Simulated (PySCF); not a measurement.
# SiAsNH6 (SMILES N[AsH][SiH3]): CCSD(T)/3-21G

What is the vertical singlet–triplet gap of SiAsNH6 at CCSD(T)/3-21G? 

The results are computed with PySCF 2.14.0.

### Step 1. The system as given

SiAsNH6 has 9 atoms, charge 0, and is taken as a singlet. As SMILES, `N[AsH][SiH3]`. Geometry: relaxed at PBE0-D4/def2-TZVP. This is one conformer, not always the lowest.

Bond lengths: N1–As2 1.864 Å, As2–Si3 2.365 Å, N1–H4 1.011 Å, N1–H5 1.011 Å, As2–H6 1.537 Å, Si3–H7 1.488 Å, Si3–H8 1.485 Å, Si3–H9 1.489 Å. Some angles: N1–As2–Si3 95.0°, N1–As2–H6 101.5°, Si3–As2–H6 91.9°, As2–N1–H4 110.5°, As2–N1–H5 114.1°, As2–Si3–H7 108.9°, As2–Si3–H8 109.3°, As2–Si3–H9 111.1°, H4–N1–H5 108.7°, H7–Si3–H8 109.3°.

### Step 2. A single-point energy at CCSD(T)/3-21G

job.py reads:

```python
from pyscf import gto, cc

molecule = gto.M(
    atom='''
N     -2.080777     1.358713    -2.164870
As     1.389138     0.827889    -1.868750
Si     1.053144    -2.011991     1.565827
H     -2.463636     2.440392    -3.693092
H     -2.882399     2.162414    -0.627956
H      2.162036     3.009578    -0.113006
H      3.570638    -2.256333     2.792826
H      0.234137    -4.522682     0.617374
H     -0.814850    -1.095474     3.459333
''',
    basis='3-21g',
    max_memory=1860,
    unit='bohr',
    verbose=3,
)

hf = molecule.RHF()
hf.conv_tol = 1e-10
hf.kernel()
if not hf.converged:
    hf = hf.newton().run(hf.mo_coeff, hf.mo_occ)

mycc = cc.CCSD(hf, frozen=15)
mycc.kernel()
e_t = mycc.ccsd_t()
etot = mycc.e_tot + e_t
print('E = %.10f Eh' % etot)
```

Started as:

```sh
$ OMP_NUM_THREADS=1 python job.py
```

The log of the run:

```text
converged SCF energy = -2568.42603294085
E(CCSD) = -2568.6864196921  E_corr = -0.2603867512522284
CCSD(T) correction = -0.00527325731246457
E = -2568.6916929494 Eh
```

Wall time 2.9 s (1 thread of Arm Neoverse V2, shared host); peak memory 0.16 GiB.

### Step 3. The triplet, same level

calc.py reads:

```python
from pyscf import gto, cc

mol = gto.M(
    atom='''
N     -2.080777     1.358713    -2.164870
As     1.389138     0.827889    -1.868750
Si     1.053144    -2.011991     1.565827
H     -2.463636     2.440392    -3.693092
H     -2.882399     2.162414    -0.627956
H      2.162036     3.009578    -0.113006
H      3.570638    -2.256333     2.792826
H      0.234137    -4.522682     0.617374
H     -0.814850    -1.095474     3.459333
''',
    verbose=3,
    basis='3-21g',
    max_memory=1860,
    spin=2,
    unit='bohr',
)

hf = mol.UHF()
hf.conv_tol = 1e-10
hf.kernel()
if not hf.converged:
    hf = hf.newton().run(hf.mo_coeff, hf.mo_occ)

mycc = cc.CCSD(hf, frozen=15)
mycc.kernel()
e_t = mycc.ccsd_t()
etot = mycc.e_tot + e_t
print('E = %.10f Eh' % etot)
```

Started as:

```sh
$ OMP_NUM_THREADS=1 python calc.py
```

The log of the run:

```text
WARN: HOMO 0.0158918699707598 >= LUMO -0.282240389287844

converged SCF energy = -2568.23600396233  <S^2> = 2.0173551  2S+1 = 3.0115478
E(UCCSD) = -2568.4931202727  E_corr = -0.2571163103686971
UCCSD(T) correction = -0.00661958520473512
E = -2568.4997398579 Eh
```

It took 20 s on 1 thread of Arm Neoverse V2, shared host; peak memory 0.24 GiB.

### Step 4. Outcome

At CCSD(T)/3-21G, 15 core orbitals frozen:

| quantity | value |
| --- | --- |
| singlet: total energy | -2568.69169 Eh |
| singlet: dipole moment (Hartree–Fock density) | 1.68 D |
| singlet: HOMO energy (Hartree–Fock orbitals) | -9.44 eV |
| singlet: LUMO energy (Hartree–Fock orbitals) | 3.34 eV |
| singlet: HOMO–LUMO gap (Hartree–Fock orbitals) | 12.79 eV |
| singlet: correlation energy (15 core orbitals frozen) | -265.7 mEh |
| singlet: (T) correction | -5.27 mEh |
| singlet: T1 diagnostic | 0.009 |
| triplet: total energy | -2568.49974 Eh |
| triplet: dipole moment (Hartree–Fock density) | 2.42 D |
| triplet: HOMO energy (Hartree–Fock orbitals) (highest over α and β) | -3.87 eV |
| triplet: LUMO energy (Hartree–Fock orbitals) (lowest over α and β) | -1.25 eV |
| triplet: correlation energy (15 core orbitals frozen) | -263.7 mEh |
| triplet: (T) correction | -6.62 mEh |
| triplet: ⟨S²⟩ of the reference determinant | 2.017 |
| triplet: T1 diagnostic | 0.032 |
| vertical energy of the triplet above the singlet | 5.223 eV |

At this shape the triplet lies 5.22 eV (504 kJ/mol) above the singlet. Mulliken charges (singlet) of the mean-field density run from -0.99 on N1 to +0.61 on Si3. The triples (singlet) make up 2.0 % of the correlation energy. The triples (triplet) make up 2.5 % of the correlation energy.
